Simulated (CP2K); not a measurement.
**PM6 run of CH6FNSn (SMILES C[NH][SnH2][F])**

What is the vertical singlet–triplet gap of CH6FNSn at PM6? 

Program for the calculation: CP2K 2026.2.

2 further runs of the same task are left out: 2 set aside as unsound or not needed.

### Step 1. Starting point

CH6FNSn: 10 atoms, total charge 0, spin state singlet. As SMILES, `C[NH][SnH2][F]`. Geometry: a GFN2-xTB relaxation, a rough one for these elements and not checked as a minimum. This is one conformer, not always the lowest.

Bond lengths: C1–N2 1.454 Å, N2–Sn3 2.009 Å, Sn3–F4 1.965 Å, C1–H5 1.091 Å, C1–H6 1.090 Å, C1–H7 1.094 Å, N2–H8 1.014 Å, Sn3–H9 1.673 Å, Sn3–H10 1.676 Å. Some angles: C1–N2–Sn3 120.9°, N2–Sn3–F4 110.1°, C1–N2–H8 109.4°, Sn3–N2–H8 112.1°, N2–C1–H5 108.5°, N2–C1–H6 109.2°, N2–C1–H7 113.5°, N2–Sn3–H9 111.4°, N2–Sn3–H10 110.9°, F4–Sn3–H9 102.1°.

### Step 2. Energy and gradient at PM6

Input file molecule.xyz:

```xyz
10

C     -1.014070     1.116700    -0.045110
N      0.308020     0.643260    -0.420420
Sn     1.031400    -1.082700     0.309940
F     -0.135160    -2.576550    -0.208390
H     -1.100070     2.166480    -0.329220
H     -1.125790     1.046120     1.036840
H     -1.828650     0.556870    -0.514960
H      0.415410     0.706500    -1.426760
H      0.936180    -1.125980     1.979690
H      2.512720    -1.450700    -0.381610
```

Input file cp2k_ase.py:

```python
import numpy as np
from ase.io import read
from ase.calculators.cp2k import CP2K

atoms = read("molecule.xyz")
atoms.set_cell([14.3, 14.7, 13.4])
atoms.center()
template = """
&FORCE_EVAL
 METHOD QUICKSTEP
 &DFT
  &QS
   METHOD PM6
   EPS_DEFAULT 1.0E-10
   &SE
    &COULOMB
     CUTOFF [angstrom] 50
     RC_RANGE [angstrom] 0
    &END COULOMB
    &EXCHANGE
     CUTOFF [angstrom] 50
     RC_RANGE [angstrom] 0
    &END EXCHANGE
   &END SE
  &END QS
  &POISSON
   PERIODIC NONE
   POISSON_SOLVER ANALYTIC
  &END POISSON
  &SCF
   SCF_GUESS ATOMIC
   EPS_SCF 1.0E-07
   MAX_SCF 100
   ADDED_MOS 4
   &DIAGONALIZATION
    ALGORITHM STANDARD
   &END DIAGONALIZATION
   &MIXING
    METHOD DIRECT_P_MIXING
    ALPHA 0.4
   &END MIXING
  &END SCF
  &PRINT
   &MOMENTS
    PERIODIC F
    REFERENCE COM
    MAX_MOMENT 1
   &END MOMENTS
   &MO ON
    ENERGIES T
    OCCUPATION_NUMBERS T
    NDIGITS 6
    &EACH
     QS_SCF 0
    &END EACH
    ADD_LAST NUMERIC
   &END MO
   &HIRSHFELD OFF
   &END HIRSHFELD
  &END PRINT
 &END DFT
 &SUBSYS
 &END SUBSYS
&END FORCE_EVAL
"""
calc = CP2K(command="cp2k.psmp -s", label="calc", inp=template, basis_set=None, basis_set_file=None, potential_file=None, pseudo_potential=None, xc=None, cutoff=None, max_scf=None, charge=None, uks=False,
            force_eval_method=None, print_level="LOW", poisson_solver=None, stress_tensor=False)
atoms.calc = calc
e = atoms.get_potential_energy()
f = atoms.get_forces()
print(f"energy = {e:.6f} eV")
print("forces (eV/angstrom):")
for s, v in zip(atoms.get_chemical_symbols(), f):
    print(f"{s:2s} {v[0]:10.5f} {v[1]:10.5f} {v[2]:10.5f}")
```

On the command line:

```
$ OMP_NUM_THREADS=1 python cp2k_ase.py
```

What it wrote:

```text
energy = -928.404297 eV
forces (eV/angstrom):
C    -0.53289   -0.15291    0.23540
N     1.54191   -1.19239   -0.15468
Sn    0.37848    1.18072    0.35943
F    -0.63006   -0.61924   -0.37688
H    -0.17212    0.42863   -0.05193
H    -0.21982    0.09846    0.41033
H    -0.34065   -0.05343   -0.06147
H     0.01800    0.19644   -0.36124
H    -0.13387    0.07786    0.24883
H     0.09103    0.03587   -0.24780
```

calc.out, cut to the lines that bear on the results:

```text
CP2K| version string:                                       CP2K version 2026.2
[...]
 GLOBAL| Method name                                                        CP2K
[...]
 GLOBAL| Run type                                                   ENERGY_FORCE
[...]
 *** WARNING in qs_kind_types.F:2264 :: Information provided in the input ***
 *** file regarding BASIS for KIND <C> will be ignored!                   ***
 *** WARNING in qs_kind_types.F:2264 :: Information provided in the input ***
 *** file regarding BASIS for KIND <N> will be ignored!                   ***
 *** WARNING in qs_kind_types.F:2264 :: Information provided in the input ***
 *** file regarding BASIS for KIND <Sn> will be ignored!                  ***
 *** WARNING in qs_kind_types.F:2264 :: Information provided in the input ***
 *** file regarding BASIS for KIND <F> will be ignored!                   ***
 *** WARNING in qs_kind_types.F:2264 :: Information provided in the input ***
[... 55 lines left out ...]
  Step     Update method      Time    Convergence         Total energy    Change
[...]
  *** SCF run converged in    21 steps ***
[...]
 SE_DIPOLE| Moment [Debye]         -1.49042372      -1.89289974      -0.64663477
 SE_DIPOLE| Derivative [a.u.]       0.00000000       0.00000000       0.00000000
 ENERGY| Total FORCE_EVAL ( QS ) energy [hartree]            -34.118231613590062
[...]
```

Run time: 1.4 s. Hardware: 1 thread of Arm Neoverse N1, shared host; peak memory 0.13 GiB.

### Step 3. The triplet at the same level

molecule.xyz is that of step 2.

Input file job.py:

```python
import numpy as np
from ase.io import read
from ase.calculators.cp2k import CP2K

atoms = read("molecule.xyz")
atoms.set_cell([14.3, 14.7, 13.4])
atoms.center()
template = """
&FORCE_EVAL
 METHOD Quickstep
 &DFT
  MULTIPLICITY 3
  LSD T
  &QS
   METHOD PM6
   EPS_DEFAULT 1.0E-10
   &SE
    &COULOMB
     CUTOFF [angstrom] 50
     RC_RANGE [angstrom] 0
    &END COULOMB
    &EXCHANGE
     CUTOFF [angstrom] 50
     RC_RANGE [angstrom] 0
    &END EXCHANGE
   &END SE
  &END QS
  &POISSON
   PERIODIC NONE
   POISSON_SOLVER ANALYTIC
  &END POISSON
  &SCF
   SCF_GUESS ATOMIC
   EPS_SCF 1.0E-07
   MAX_SCF 80
   &DIAGONALIZATION
    ALGORITHM STANDARD
   &END DIAGONALIZATION
   &MIXING
    METHOD DIRECT_P_MIXING
    ALPHA 0.4
   &END MIXING
  &END SCF
  &PRINT
   &MOMENTS
    PERIODIC F
    REFERENCE COM
    MAX_MOMENT 1
   &END MOMENTS
   &MO ON
    ENERGIES T
    OCCUPATION_NUMBERS T
    NDIGITS 6
    &EACH
     QS_SCF 0
    &END EACH
    ADD_LAST NUMERIC
   &END MO
   &HIRSHFELD OFF
   &END HIRSHFELD
  &END PRINT
 &END DFT
 &SUBSYS
 &END SUBSYS
&END FORCE_EVAL
"""
calc = CP2K(command="cp2k.psmp -s", label="molecule", inp=template, basis_set=None, basis_set_file=None, potential_file=None, pseudo_potential=None, xc=None, cutoff=None, max_scf=None, charge=None, uks=False,
            force_eval_method=None, print_level="LOW", poisson_solver=None, stress_tensor=False)
atoms.calc = calc
print("E / eV:", round(atoms.get_potential_energy(), 6))
forces = atoms.get_forces()
print(np.array2string(forces, precision=5, suppress_small=True))
print("largest force / (eV/A): %.4f" % np.linalg.norm(forces, axis=1).max())
```

On the command line:

```
$ OMP_NUM_THREADS=1 python job.py
```

What it wrote:

```text
E / eV: -925.620099
[[ 0.6869   1.3131   0.71256]
 [-2.22048 -1.05764 -1.63484]
 [ 1.63909  0.08461  1.16396]
 [-0.79031 -0.87953 -0.421  ]
 [-0.47858  0.44725 -0.04392]
 [-0.3417  -0.00408  0.43914]
 [-0.0151  -0.30797 -0.22374]
 [ 0.87994  0.98545 -0.5101 ]
 [ 0.08798 -0.21916  0.62772]
 [ 0.55226 -0.36202 -0.10978]]
largest force / (eV/A): 2.9533
```

molecule.out, cut to the lines that bear on the results:

```text
CP2K| version string:                                       CP2K version 2026.2
[...]
 GLOBAL| Method name                                                        CP2K
[...]
 GLOBAL| Run type                                                   ENERGY_FORCE
[...]
 *** WARNING in qs_kind_types.F:2264 :: Information provided in the input ***
 *** file regarding BASIS for KIND <C> will be ignored!                   ***
 *** WARNING in qs_kind_types.F:2264 :: Information provided in the input ***
 *** file regarding BASIS for KIND <N> will be ignored!                   ***
 *** WARNING in qs_kind_types.F:2264 :: Information provided in the input ***
 *** file regarding BASIS for KIND <Sn> will be ignored!                  ***
 *** WARNING in qs_kind_types.F:2264 :: Information provided in the input ***
 *** file regarding BASIS for KIND <F> will be ignored!                   ***
 *** WARNING in qs_kind_types.F:2264 :: Information provided in the input ***
[... 62 lines left out ...]
  Step     Update method      Time    Convergence         Total energy    Change
[...]
  *** SCF run converged in    25 steps ***
[...]
 SE_DIPOLE| Moment [Debye]         -0.43390879      -4.91421925       0.23127069
 SE_DIPOLE| Derivative [a.u.]       0.00000000       0.00000000       0.00000000
 ENERGY| Total FORCE_EVAL ( QS ) energy [hartree]            -34.015914228829210
[...]
```

It took 1.4 s on 1 thread of Arm Neoverse N1, shared host; peak memory 0.14 GiB.

### Step 4. Results

At PM6:

```
                                        quantity           value
                           singlet: total energy    -34.11823 Eh
                          singlet: dipole moment          2.49 D
                            singlet: HOMO energy        -9.17 eV
                            singlet: LUMO energy         0.75 eV
                          singlet: HOMO–LUMO gap         9.92 eV
                      singlet: heat of formation  -33.6 kcal/mol
                           triplet: total energy    -34.01591 Eh
                          triplet: dipole moment          4.94 D
     triplet: HOMO energy (highest over α and β)        -5.95 eV
                      triplet: heat of formation   30.6 kcal/mol
vertical energy of the triplet above the singlet        2.784 eV
```

What this shows: At this shape the triplet lies 2.78 eV (64 kcal/mol) above the singlet.
